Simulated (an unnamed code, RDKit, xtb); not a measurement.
**Isomers of C8H20O4W, a sample narrowed down**

A sample of isomers of C8H20O4W is drawn. Aim: find which of them has the lowest free energy at 298.15 K, then its properties. The sample is small against all isomers, and the most stable one of this formula need not be in it. One structure proposed beforehand is put among the starts (marked given), to see whether the search confirms or beats it.

The funnel: GFN2-xTB relaxations, single points with a density functional, relaxations at PBE-D3(BJ)/def2-SVP, harmonic vibrations (at GFN2-xTB), and a last energy at a higher level. All values are calculated.

4 further runs of the same task are left out: 3 that didn't finish, 1 set aside as unsound or not needed.

## Step 1: Candidates

Isomers were drawn by moving bonds and hydrogen atoms under normal valences; this is a sample, not all of them. O–O, O–halogen and N–halogen bonds and N–N–N chains are not drawn. That gives 1 candidate.

```tsv
label	SMILES	spin
c051	CC[O][W]([O]CC)([O]CC)[O]CC	triplet
```

Candidates are built by distance geometry, with a force field where one applies, in up to four conformers (letters a to d). 10 more come from a given structure, shaken or with two atoms exchanged.

## Step 2: Search with GFN2-xTB

All 14 starts are relaxed the same way. One of them, c782 (given structure with two atoms exchanged), in full:

Contents of start.xyz:

```xyz
33
c782
C     -1.252740     2.650280     0.314930
C     -0.683910     2.791800     1.729200
C      2.542840     1.197860    -0.870060
C      1.920470     0.920820    -2.253920
C      1.958930    -2.476330     0.321190
C      0.995210    -1.585760    -0.105940
C     -2.897340    -1.057420    -0.074090
C     -3.933090    -1.876600    -0.853530
O     -1.019440     1.357310    -0.119220
O      1.643530     1.037730     0.170060
O      2.355760    -2.098990     1.751660
O     -1.633390    -1.180110    -0.630300
W     -0.009780    -0.118030    -0.143890
H     -2.335940     2.867570     0.304440
H     -0.748170     3.359100    -0.364600
H     -0.756460     3.816530     2.085140
H      0.364000     2.480540     1.698160
H     -1.231090     2.132270     2.404560
H      3.410750     0.523470    -0.729180
H      2.927580     2.235180    -0.857940
H      2.631970     1.146670    -3.048570
H      1.034890     1.559200    -2.381630
H      1.628360    -0.142240    -2.330240
H      2.838260    -2.418540    -0.344390
H      1.562340    -3.506570     0.286710
H      3.159730    -2.730650     2.121020
H      1.482680    -2.201720     2.399320
H      2.673320    -1.053940     1.756430
H     -3.208020     0.008880    -0.075190
H     -2.885980    -1.407900     0.978070
H     -4.917920    -1.770110    -0.405310
H     -3.647930    -2.925440    -0.848110
H     -3.969440    -1.534850    -1.884780
```

Launch:

```console
xtb start.xyz --gfn 2 --opt --uhf 4
```

What it wrote, shortened:

```text
* xtb version 6.7.1
[...]
          :  # basis functions                  78          :
[...]
          :  # electrons                        82          :
[...]
          :  Hamiltonian                  GFN2-xTB          :
[...]
          :  net charge                          0          :
          :  unpaired electrons                  4          :
[...]
   *** convergence criteria satisfied after 27 iterations ***
[...]
   *** GEOMETRY OPTIMIZATION CONVERGED AFTER 189 ITERATIONS ***
[...]
   *** convergence criteria satisfied after 4 iterations ***
[...]
         ::                     SUMMARY                     ::
         :::::::::::::::::::::::::::::::::::::::::::::::::::::
         :: total energy             -45.958785080705 Eh    ::
         :: gradient norm              0.000457489195 Eh/a0 ::
         :: HOMO-LUMO gap              1.260818023991 eV    ::
         ::.................................................::
         :: SCC energy               -46.409371938676 Eh    ::
         :: -> isotropic ES            0.098738173078 Eh    ::
         :: -> anisotropic ES         -0.000173459284 Eh    ::
         :: -> anisotropic XC          0.013538919618 Eh    ::
         :: -> dispersion             -0.028472655356 Eh    ::
         :: repulsion energy           0.450586857971 Eh    ::
         :: add. restraining           0.000000000000 Eh    ::
         :: total charge               0.000000000052 e     ::
         :::::::::::::::::::::::::::::::::::::::::::::::::::::
[...]
        43        1.0000           -0.2610880              -7.1046 (HOMO)
        44                         -0.2147538              -5.8437 (LUMO)
[...]
          | TOTAL ENERGY              -45.958785080705 Eh   |
          | GRADIENT NORM               0.000457489195 Eh/α |
          | HOMO-LUMO GAP               1.260818023991 eV   |
           -------------------------------------------------
[...]
```

Hardware: 8 threads of Intel Xeon Platinum 8488C (Sapphire Rapids), shared host.

## Step 3: What the search left

13 of the 14 relaxations converged; 2 ended on a minimum already found. 11 distinct structures remain:

```tsv
label	start	SMILES after	spin	energy (kcal/mol)	note
c051d	drawn	[CH3][CH][O][WH2]1([O][CH2][CH3])([O][CH2][CH3])[O][CH]1[CH3] ‡	triplet	0.0	bonds changed
c145	altered	[CH3][CH2][O][C]1([O][CH2][CH3])[O][WH2]1([CH3])[O][CH2][CH3] ‡	triplet	30.7	
c829	altered	[CH2][CH2][O][WH2]([O][CH2][CH2])([O][CH2][CH3])[O][CH2][CH3] ‡	triplet	45.8	
c395	altered	[CH3][CH2][O][WH2]([C][O][CH3])([O][CH2][CH3])[O][CH2][CH3] ‡	triplet	49.2	
c051c	drawn	CC[O][W]([O]CC)([O]CC)[O]CC	triplet	60.7	
c494	altered	[CH3][CH2][C][WH]12([O][CH2][CH3])([O][CH2][CH3])[O][CH2]1[O]2.[H][H] ‡	triplet	61.4	fell apart
c051a	given	CC[O][W]([O]CC)([O]CC)[O]CC	triplet	65.9	
c443	altered	[CH2][O][W]1([CH3])([O][CH2][CH3])([O][CH2][CH3])[H][CH2][CH2][O]1 ‡	triplet	73.4	
c030	altered	[CH3][CH2][O][C]([O][CH2][CH3])[WH2]([CH3])([O])[O][CH2][CH3] ‡	triplet	74.7	
c057	altered	[H][H][W]1([O][CH2][CH3])([O][CH2][CH3])([O][CH2][CH3])[O][C]1[CH3] ‡	triplet	77.0	loosely bound
c782	altered	[CH2][C][WH]([O][CH2][CH3])([O][CH2][CH3])[O][CH2][CH3].[OH2] ‡	quintet	149.1	loosely bound
```

‡ marks the bonded skeleton alone, with all bonds drawn single: no Lewis structure was assigned that passes a check against the bond lengths.

GFN2-xTB has no spin polarisation, so it can't rank spin states and is rough for open shells.

## Step 4: Second filter: single points

A choice of the minima (the low ones first, few conformers of a pattern, up to a cap) and the lowest that fell apart get a single point at r2SCAN-D4/def2-SVP on the tight-binding geometry. The first, c051a:

Contents of input.yaml:

```yaml
crystal:
  periodic: [false, false, false]
  atoms:
    - {symbol: C, position_ang: [-1.252740, 2.650280, 0.314930]}
    - {symbol: C, position_ang: [-0.683910, 2.791800, 1.729200]}
    - {symbol: C, position_ang: [2.542840, 1.197860, -0.870060]}
    - {symbol: C, position_ang: [1.920470, 0.920820, -2.253920]}
    - {symbol: C, position_ang: [1.958930, -2.476330, 0.321190]}
    - {symbol: C, position_ang: [2.355760, -2.098990, 1.751660]}
    - {symbol: C, position_ang: [-2.897340, -1.057420, -0.074090]}
    - {symbol: C, position_ang: [-3.933090, -1.876600, -0.853530]}
    - {symbol: O, position_ang: [-1.019440, 1.357310, -0.119220]}
    - {symbol: O, position_ang: [1.643530, 1.037730, 0.170060]}
    - {symbol: O, position_ang: [0.995210, -1.585760, -0.105940]}
    - {symbol: O, position_ang: [-1.633390, -1.180110, -0.630300]}
    - {symbol: W, position_ang: [-0.009780, -0.118030, -0.143890]}
    - {symbol: H, position_ang: [-2.335940, 2.867570, 0.304440]}
    - {symbol: H, position_ang: [-0.748170, 3.359100, -0.364600]}
    - {symbol: H, position_ang: [-0.756460, 3.816530, 2.085140]}
    - {symbol: H, position_ang: [0.364000, 2.480540, 1.698160]}
    - {symbol: H, position_ang: [-1.231090, 2.132270, 2.404560]}
    - {symbol: H, position_ang: [3.410750, 0.523470, -0.729180]}
    - {symbol: H, position_ang: [2.927580, 2.235180, -0.857940]}
    - {symbol: H, position_ang: [2.631970, 1.146670, -3.048570]}
    - {symbol: H, position_ang: [1.034890, 1.559200, -2.381630]}
    - {symbol: H, position_ang: [1.628360, -0.142240, -2.330240]}
    - {symbol: H, position_ang: [2.838260, -2.418540, -0.344390]}
    - {symbol: H, position_ang: [1.562340, -3.506570, 0.286710]}
    - {symbol: H, position_ang: [3.159730, -2.730650, 2.121020]}
    - {symbol: H, position_ang: [1.482680, -2.201720, 2.399320]}
    - {symbol: H, position_ang: [2.673320, -1.053940, 1.756430]}
    - {symbol: H, position_ang: [-3.208020, 0.008880, -0.075190]}
    - {symbol: H, position_ang: [-2.885980, -1.407900, 0.978070]}
    - {symbol: H, position_ang: [-4.917920, -1.770110, -0.405310]}
    - {symbol: H, position_ang: [-3.647930, -2.925440, -0.848110]}
    - {symbol: H, position_ang: [-3.969440, -1.534850, -1.884780]}
basis:
  gaussian: {orbitals: def2-SVP}
magnetization: {spin_polarized: true, initial_magnetization: 2}
hamiltonian: {xc: {name: r2SCAN}, dispersion: d4}
scf: {lower_state_search: off}
output: {orbitals: {seedname: orbitals}}
```

Launch:

```console
dft run input.yaml --threads 8 --pin off --max-ram 13920MiB --events-out events.jsonl --progress --plain --runs-dir runs
```

What it wrote, shortened:

```text
Warning: RAYON_NUM_THREADS=8 ignored (pool sized by the plan → 8); use --threads N
Functional definition: r2SCAN
  name "r2SCAN"
[...]
3303 factors; their error is unknown
[...]
mean field -18617.08665670 eV, -684.1653155192 hartree, gradient 5.1e-6 eV, S^2 2.012178; 0 other end points of the search recorded, 0 dependent functions left out
reference -18617.08668391 eV, -684.1653165192 hartree; 58, 56 occupied and 242, 244 virtual orbitals, 3303 factors
Total energy: -18617.34735924 eV, -684.1748961607 hartree
Checks for a lower state left out: stability, starts, cluster_reference, orbital_swaps, neighbouring_geometries, increment
```

It took 8.4 s on 8 threads of Intel Xeon Platinum 8488C (Sapphire Rapids), shared host; peak memory 0.74 GiB.

Relative energies in kcal/mol, each column from its lowest structure that stays in one piece:

```tsv
label	SMILES	spin	GFN2-xTB	r2SCAN-D4/def2-SVP
c051a	CC[O][W]([O]CC)([O]CC)[O]CC	triplet	65.9	0.0
c051d	[CH3][CH][O][WH2]1([O][CH2][CH3])([O][CH2][CH3])[O][CH]1[CH3] ‡	triplet	0.0	55.3
c145	[CH3][CH2][O][C]1([O][CH2][CH3])[O][WH2]1([CH3])[O][CH2][CH3] ‡	triplet	30.7	91.1
c829	[CH2][CH2][O][WH2]([O][CH2][CH2])([O][CH2][CH3])[O][CH2][CH3] ‡	triplet	45.8	95.9
c395	[CH3][CH2][O][WH2]([C][O][CH3])([O][CH2][CH3])[O][CH2][CH3] ‡	triplet	49.2	97.2
c494	[CH3][CH2][C][WH]12([O][CH2][CH3])([O][CH2][CH3])[O][CH2]1[O]2.[H][H] ‡	triplet	61.4	103.1
```

‡ marks the bonded skeleton alone, with all bonds drawn single: no Lewis structure was assigned that passes a check against the bond lengths.

(Part 1 of 4 ends here.)
